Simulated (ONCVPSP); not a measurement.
# Pseudopotential generation for copper: ONCV, PBE

Aim: build the potential from the settings below, then test how well it stands in for the atom: other configurations, scattering, ghost states and the plane-wave cutoff that it needs.

Method: ONCVPSP 4.0.1.1 (patched build), PBE, scalar-relativistic.

### Step 1. The atom and the settings

Typed settings, in words:

```json
{"element": "copper (Cu, Z = 29)", "type": "optimised norm-conserving Vanderbilt (ONCV)", "frozen core": "[Ne]", "valence charge": "19", "reference configuration": "3s2 3p6 3d10 4s0.5 (charge +0.5)", "partial waves": "3s+4s: rc 1.25 bohr, ncon 4, nbas 9, qcut 10 1/bohr, 2 projectors; 3p: rc 0.90 bohr, ncon 4, nbas 9, qcut 17.9 1/bohr, 2 projectors, debl 1.7 Ha; 3d: rc 1.50 bohr, ncon 4, nbas 9, qcut 12 1/bohr, 2 projectors, debl 0.4 Ha", "local potential": "polynomial inside 0.75 bohr (lpopt 4, dvloc0 1 Ha)", "core correction": "Teter function, fcfact 5, rcfact 1.15"}
```

An earlier all-electron run gives the scale for the radii.

All-electron outer shells of the reference configuration (PBE, scalar-relativistic, ld1.x):

| shell | level (eV) | outermost node (bohr) | outermost maximum (bohr) |
| --- | --- | --- | --- |
| 2p | -920.96 | – | 0.16 |
| 3s | -118.78 | 0.29 | 0.61 |
| 3p | -76.24 | 0.26 | 0.62 |
| 3d | -9.13 | – | 0.60 |
| 4s | -8.10 | 0.89 | 2.19 |
| 4p | -3.42 | 0.97 | 3.10 |

### Step 2. Generating the potential

Contents of Cu.dat:

```
# ATOM AND REFERENCE CONFIGURATION
# atsym  z   nc   nv     iexc    psfile
  Cu 29.00    3    4        4      upf
#
#   n    l    f
    1    0    2.00
    2    0    2.00
    2    1    6.00
    3    0    2.00
    3    1    6.00
    3    2   10.00
    4    0    0.50
#
# PSEUDOPOTENTIAL AND OPTIMIZATION
# lmax
    2
#
#   l,   rc,      ep,       ncon, nbas, qcut
    0    1.25    0.00    4    9   10.00
    1    0.90    0.00    4    9   17.90
    2    1.50    0.00    4    9   12.00
#
# LOCAL POTENTIAL
# lloc, lpopt,  rc(5),   dvloc0
    4    4    0.75    1.00
#
# VANDERBILT-KLEINMAN-BYLANDER PROJECTORs
# l, nproj, debl
    0    2    3.90
    1    2    1.70
    2    2    0.40
#
# MODEL CORE CHARGE
# icmod, fcfact, rcfact
    3    5.00    1.15
#
# LOG DERIVATIVE ANALYSIS
# epsh1, epsh2, depsh
   -6.00    5.00    0.04
#
# OUTPUT GRID
# rlmax, drl
    6.00    0.01
#
# TEST CONFIGURATIONS
# ncnf
    4
# nvcnf
#   n    l    f
    4
    3    0    2.00
    3    1    6.00
    3    2   10.00
    4    0    1.00
#
    4
    3    0    2.00
    3    1    6.00
    3    2   10.00
    4    0    0.00
#
    4
    3    0    2.00
    3    1    6.00
    3    2    9.00
    4    0    0.00
#
    4
    3    0    2.00
    3    1    6.00
    3    2    9.00
    4    0    1.00
#
```

Started as:

```bash
$ oncvpsp.x < Cu.dat > Cu.out
```

What the program wrote to Cu.out (without the consistency checks and plot data):

```text
ONCVPSP  (Optimized Norm-Conservinng Vanderbilt PSeudopotential)
scalar-relativistic version 4.0.1.1, modified

#   n    l    f        energy (Ha)
    1    0    2.00    -3.2542464E+02
    2    0    2.00    -3.9191067E+01
    2    1    6.00    -3.3844494E+01
    3    0    2.00    -4.3652712E+00
    3    1    6.00    -2.8018009E+00
    3    2   10.00    -3.3555824E-01
    4    0    0.50    -2.9759291E-01

Reference configufation results
  iterations    36
  all-electron total energy (Ha)   -1.65473295D+03

Begin loop to  construct optimized pseudo wave functions
and semi-local pseudopoentials for all angular momenta

Calculating optimized projector #   1

 for l=   0

    Fraction of norm inside rc  0.959051
    Optimizing pswf for qcut=  10.01 a_B^-1,  ecut=  50.08 Ha
    Residual kinetic energy error=  1.47D-06 Ha

    Energy error per electron        Cutoff
         Ha          eV             Ha
         0.01000     0.27211       13.63
         0.00100     0.02721       31.99
         0.00010     0.00272       39.61
         0.00001     0.00027       45.30

Calculating optimized projector #   2

 for l=   0

    Fraction of norm inside rc  0.041312
    Optimizing pswf for qcut=  10.01 a_B^-1,  ecut=  50.08 Ha
    Residual kinetic energy error=  1.38D-06 Ha

    Energy error per electron        Cutoff
         Ha          eV             Ha
         0.01000     0.27211        9.07
         0.00100     0.02721       25.93
         0.00010     0.00272       37.10
         0.00001     0.00027       44.42

WARNING wellstate: negative energy specified for n= 4 l=  1
WARNING scattering state with energy  0.25000000
WARNING will be used for the first projector

   Wellstate for l =  1  n =  4
     eigenvalue =   0.2500
     asymptotic potential =   0.7500
     half-point radius =  2.7018

Calculating optimized projector #   1

 for l=   1

    Fraction of norm inside rc  0.731413
    Optimizing pswf for qcut=  17.91 a_B^-1,  ecut= 160.35 Ha
    Residual kinetic energy error=  8.86D-09 Ha

    Energy error per electron        Cutoff
         Ha          eV             Ha
         0.01000     0.27211       34.92
         0.00100     0.02721       81.51
         0.00010     0.00272      104.84
         0.00001     0.00027      122.38

Calculating optimized projector #   2

 for l=   1

    Fraction of norm inside rc  0.041755
    Optimizing pswf for qcut=  17.91 a_B^-1,  ecut= 160.35 Ha
    Residual kinetic energy error=  1.12D-09 Ha

    Energy error per electron        Cutoff
         Ha          eV             Ha
         0.01000     0.27211       25.98
         0.00100     0.02721       37.43
         0.00010     0.00272       86.64
         0.00001     0.00027      109.23

   Wellstate for l =  2  n =  4
     eigenvalue =   0.0644
     asymptotic potential =   0.5644
     half-point radius = 11.3241

Calculating optimized projector #   1

 for l=   2

    Fraction of norm inside rc  0.822501
    Optimizing pswf for qcut=  12.01 a_B^-1,  ecut=  72.15 Ha
    Residual kinetic energy error=  1.90D-06 Ha

    Energy error per electron        Cutoff
         Ha          eV             Ha
         0.01000     0.27211       43.23
         0.00100     0.02721       51.39
         0.00010     0.00272       57.98
         0.00001     0.00027       63.78

Calculating optimized projector #   2

 for l=   2

    Fraction of norm inside rc  0.022789
    Optimizing pswf for qcut=  12.01 a_B^-1,  ecut=  72.15 Ha
    Residual kinetic energy error=  5.31D-09 Ha

    Energy error per electron        Cutoff
         Ha          eV             Ha
         0.01000     0.27211       29.06
         0.00100     0.02721       40.54
         0.00010     0.00272       49.58
         0.00001     0.00027       56.81

Construct Vanderbilt / Kleinmman-Bylander projectors

B matrix Hermiticity error, ll=   0
   1   2    4.5197E-04

  Orthonormal projector coefficients  1.1753E+01  2.7836E+00

B matrix Hermiticity error, ll=   1
   1   2    4.1509E-04

  Orthonormal projector coefficients  5.0142E+00  3.0924E-01

B matrix Hermiticity error, ll=   2
   1   2    2.0310E-05

  Orthonormal projector coefficients -6.4519E+00 -2.6751E+00

Model core correction analysis
  based on d2Exc/dn_idn_j

d2excae - all-electron derivatives

   -4.329577D-02   -4.005227D-02   -2.772794D-02   -1.825044D-03
   -4.005245D-02   -3.839134D-02   -2.740926D-02   -2.241321D-03
   -2.772829D-02   -2.740947D-02   -2.498039D-02   -8.510068D-03
   -1.824774D-03   -2.240702D-03   -8.508478D-03   -4.048504D-02

d2excps - pseudofunction derivatives with no core correction

   -5.651818D-02   -4.212987D-02   -2.687631D-02   -2.806937D-03
   -4.213219D-02   -4.018243D-02   -2.852602D-02   -2.433902D-03
   -2.687668D-02   -2.852619D-02   -2.592998D-02   -8.307199D-03
   -2.807331D-03   -2.433298D-03   -8.305606D-03   -4.052538D-02

rms 2nd derivative error    3.478651E-03

rmatch, rhocmatch    0.3649   61.1492

Teter function model core charge with specified parameters

d2excps - pseudofunction derivatives with core correction

   -4.316000D-02   -3.977389D-02   -2.681188D-02   -2.015589D-03
   -3.977395D-02   -3.930479D-02   -2.844650D-02   -2.296391D-03
   -2.681206D-02   -2.844667D-02   -2.592594D-02   -8.303266D-03
   -2.015328D-03   -2.295782D-03   -8.301672D-03   -4.047847D-02

rms 2nd derivative error    6.070682E-04

Pseudoatom total energy -191.318066

Diagnostic tests using Vanderbilt-Kleinman-Bylander pseudopotentials
  1 or more projectors used as specified by nproj input data

   l    rcore       rmatch      e in        delta e   norm test  slope test

   0   1.2513936   1.2893886  -4.3652712   0.0000084   1.0002401   1.0002189
   0   1.2513936   1.2893886  -0.2975929   0.0000054   1.0000426   1.0000336

   1   0.9005441   0.9278866  -2.8018009  -0.0000060   1.0002065   1.0002687
   1   0.9005441   0.9278866   0.2500000   0.0001358   1.0004648   1.0004648

   2   1.5063689   1.5521055  -0.3355582  -0.0000023   1.0001310   1.0001386
   2   1.5063689   1.5521055   0.0644418  -0.0000012   1.0002100   1.0002100

 Testing for bound ghosts
   n   l    E NL Schr. Eq   E Basis Diag.   E Cutoff

   1   0       -4.365263       -4.365261    223.95
   2   0       -0.297588       -0.145390    223.95

   2   1       -2.801807       -2.800522    487.23

   3   2       -0.335561       -0.333431    195.44

 Testing for highly-localized positive-energy ghosts
       l    <radius>/rc     E Basis Diag.   E Cutoff

Test configuration 0

   n   l     f        eae           eps        diff
   1   0  2.0000 -325.42463590
   2   0  2.0000  -39.19106666
   2   1  6.0000  -33.84449351
   3   0  2.0000   -4.36527124   -4.36526287    8.38D-06
   3   1  6.0000   -2.80180085   -2.80180684   -5.98D-06
   3   2 10.0000   -0.33555824   -0.33556051   -2.28D-06
   4   0  0.5000   -0.29759291   -0.29758752    5.39D-06

    Total energies and differences
      AE_ref= -1.65473295D+03  AE_tst= -1.65473295D+03  dif=  0.00D+00
      PS_ref= -1.91318066D+02  PS_tst= -1.91318066D+02  dif= -5.68D-14
      PSP excitation error=  5.68D-14

Test configuration 1

   n   l     f        eae           eps        diff
   1   0  2.0000 -325.27451999
   2   0  2.0000  -39.04522397
   2   1  6.0000  -33.69828223
   3   0  2.0000   -4.21529237   -4.21532827   -3.59D-05
   3   1  6.0000   -2.65123870   -2.65149902   -2.60D-04
   3   2 10.0000   -0.18516466   -0.18504720    1.17D-04
   4   0  1.0000   -0.16941097   -0.16952622   -1.15D-04

    Total energies and differences
      AE_ref= -1.65473295D+03  AE_tst= -1.65484922D+03  dif= -1.16D-01
      PS_ref= -1.91318066D+02  PS_tst= -1.91434322D+02  dif= -1.16D-01
      PSP excitation error= -1.95D-05

Test configuration 2

   n   l     f        eae           eps        diff
   1   0  2.0000 -325.59186900
   2   0  2.0000  -39.35290449
   2   1  6.0000  -34.00678728
   3   0  2.0000   -4.53200588   -4.53200678   -9.01D-07
   3   1  6.0000   -2.96913099   -2.96886687    2.64D-04
   3   2 10.0000   -0.50194273   -0.50210609   -1.63D-04

    Total energies and differences
      AE_ref= -1.65473295D+03  AE_tst= -1.65454971D+03  dif=  1.83D-01
      PS_ref= -1.91318066D+02  PS_tst= -1.91134866D+02  dif=  1.83D-01
      PSP excitation error=  3.68D-05

Test configuration 3

   n   l     f        eae           eps        diff
   1   0  2.0000 -326.21755518
   2   0  2.0000  -39.99094519
   2   1  6.0000  -34.64342349
   3   0  2.0000   -5.15541721   -5.15488431    5.33D-04
   3   1  6.0000   -3.58743895   -3.58720379    2.35D-04
   3   2  9.0000   -1.08881248   -1.08759232    1.22D-03

    Total energies and differences
      AE_ref= -1.65473295D+03  AE_tst= -1.65376575D+03  dif=  9.67D-01
      PS_ref= -1.91318066D+02  PS_tst= -1.90351094D+02  dif=  9.67D-01
      PSP excitation error=  2.20D-04

Test configuration 4

   n   l     f        eae           eps        diff
   1   0  2.0000 -325.81263456
   2   0  2.0000  -39.59730067
   2   1  6.0000  -34.24885343
   3   0  2.0000   -4.75494132   -4.75345971    1.48D-03
   3   1  6.0000   -3.18662909   -3.18620316    4.26D-04
   3   2  9.0000   -0.69298089   -0.69106259    1.92D-03
   4   0  1.0000   -0.49961358   -0.50013139   -5.18D-04

    Total energies and differences
      AE_ref= -1.65473295D+03  AE_tst= -1.65442365D+03  dif=  3.09D-01
      PS_ref= -1.91318066D+02  PS_tst= -1.91009550D+02  dif=  3.09D-01
      PSP excitation error=  7.79D-04
```

Run time: 6.6 s. Hardware: 1 thread of Neoverse-N1, shared host.

The projector energies used in the p channel were -2.802, 0.250 Ha; the program set a typed value aside.

All-electron and pseudo partial waves u(r) = r·R(r), from the program's wave files:

```
r (bohr)   3d AE   3d PS
   0.075  0.0541  0.0060
   0.150  0.2355  0.0452
   0.225  0.4606  0.1394
   0.300  0.6614  0.2918
   0.375  0.8115  0.4863
   0.450  0.9086  0.6931
   0.525  0.9594  0.8784
   0.600  0.9748  1.0152
   0.675  0.9650  1.0885
   0.750  0.9387  1.0992
   0.825  0.9024  1.0600
   0.900  0.8606  0.9897
   0.975  0.8163  0.9071
   1.050  0.7715  0.8266
   1.125  0.7274  0.7557
   1.200  0.6848  0.6967
   1.275  0.6441  0.6479
   1.350  0.6056  0.6063
   1.425  0.5692  0.5692
   1.500  0.5350  0.5349
   1.575  0.5030  0.5029
   1.650  0.4729  0.4729
   1.725  0.4448  0.4448
   1.800  0.4185  0.4185
   1.875  0.3939  0.3938
   1.950  0.3708  0.3708
```

Densities times 4π (e/bohr³); a dash where the program caps the true core:

```
r (bohr)  pseudo valence  true core  model core
   0.075           20.49          –       276.2
   0.225           36.87          –       119.9
   0.375           61.05      51.49       19.13
   0.525           68.07       3.51      0.5705
   0.675           51.84      0.225    0.005323
   0.825           29.93    0.01433   6.678e-05
   0.975           14.89  0.0009205   0.0001407
   1.125           7.279  6.056e-05   2.996e-05
   1.275           3.806  4.083e-06           0
   1.425           2.156  3.142e-07           0
   1.575           1.296          0           0
   1.725          0.8178          0           0
   1.875          0.5378          0           0
```

### Step 3. Transferability, from the output's test configurations

Excitation and ionisation energies from 3s2 3p6 3d10 4s0.5, with the error of the potential.

```tsv
valence configuration	charge	ΔE all-electron (eV)	error AE − PS (meV)
3s2 3p6 3d10 4s1	0	-3.164	-0.5
3s2 3p6 3d10 4s0	+1	4.986	+1.0
3s2 3p6 3d9 4s0	+2	26.319	+6.0
3s2 3p6 3d9 4s1	+1	8.416	+21
```

### Step 4. Logarithmic derivatives

Taken from the files of the generation run. The phase is arctan(r·R′/R) of the radial function R, unwrapped, with energies in Ha. A pole is an energy at which the radial function vanishes at the test radius. The pseudo phase is shifted by a multiple of π to meet the all-electron one at the reference energy. Levels narrower than the energy grid can be missing from the poles. The last column is the largest difference on the grid between −0.5 and +0.5 Ha.

| channel | radius (bohr) | reference (Ha) | poles AE | poles PS | window around the reference with phases within 0.05 rad (Ha) | largest difference near zero (rad) |
| --- | --- | --- | --- | --- | --- | --- |
| s | 1.27 | -0.30 | -3.83 | -3.83 | the whole range | 0.000 |
| p | 0.91 | -2.80 | 0.80 | 0.80 | the whole range | 0.000 |
| d | 1.52 | -0.34 | 0.13 | 0.13 | the whole range | 0.000 |

Phases (rad) along the scan:

```
E (Ha)    s AE    s PS    d AE    d PS
 -5.96   0.972   0.972   1.339   1.339
 -5.40   0.595   0.595   1.325   1.325
 -4.84  -0.659  -0.659   1.308   1.308
 -4.28  -1.385  -1.385   1.286   1.286
 -3.72  -1.600  -1.600   1.259   1.259
 -3.16  -1.707  -1.707   1.222   1.222
 -2.60  -1.782  -1.782   1.169   1.169
 -2.04  -1.848  -1.848   1.081   1.081
 -1.48  -1.916  -1.916   0.902   0.902
 -0.92  -1.997  -1.997   0.310   0.310
 -0.36  -2.102  -2.102  -1.116  -1.116
  0.20  -2.251  -2.251  -1.609  -1.609
  0.76  -2.480  -2.480  -1.834  -1.834
  1.32  -2.836  -2.836  -2.060  -2.060
  1.88  -3.305  -3.307  -2.442  -2.442
  2.44  -3.736  -3.738  -3.186  -3.184
  3.00  -4.029  -4.031  -3.901  -3.899
  3.56  -4.214  -4.216  -4.243  -4.241
  4.12  -4.335  -4.337  -4.412  -4.410
  4.68  -4.418  -4.421  -4.511  -4.509
```

### Step 5. Convergence and ghost test

From the same output: the cutoffs (Ha) at which the residual kinetic energy of the hardest occupied pseudo-wave falls to 1 and 0.1 mHa per electron are 82 Ha and 105 Ha.

The program's own ghost test: no bound ghost flagged; no localised positive-energy state flagged.

Cutoff (Ha) at which the first wave of each channel reaches a given error (Ha per electron):

```
  error     s      p     d
1.0e-02  13.6   34.9  43.2
3.2e-03  26.4   65.2  47.5
1.0e-03  32.0   81.5  51.4
3.2e-04  36.2   94.2  55.0
1.0e-04  39.6  104.8  58.0
3.2e-05  42.5  114.2  61.0
1.0e-05  45.3  122.4  63.8
```

### Step 6. Outcome

| quantity | value |
| --- | --- |
| cutoffs for 1 and 0.1 mHa per electron, occupied waves | 82 Ha and 105 Ha |
| bound ghosts | none found |
| GHOST(+) flags | none at low energy |
| largest test error (AE − PS) | +21 meV, for 3s2 3p6 3d9 4s1 |
| largest phase difference near zero energy, channels read | 0.000 rad |
| rms error of d²Exc/dn², without and with the model core | 3.48 and 0.61 mHa |
| projector energies reset by the program | p: -2.802, 0.250 Ha |

**Reading.** The worst unpolarised test, 3s2 3p6 3d9 4s1, is off by 21 meV on 8.4 eV; by total energies transferability rates as good. By its cutoff, 82 Ha for the looser tolerance, it is very hard. At the looser tolerance the 3p wave is the slowest; 3d needs 51 Ha. The program's ghost test flags no bound state. Near zero energy the phases of the channels with partial waves agree within 0.001 rad. All of this concerns the isolated atom, not yet a solid.
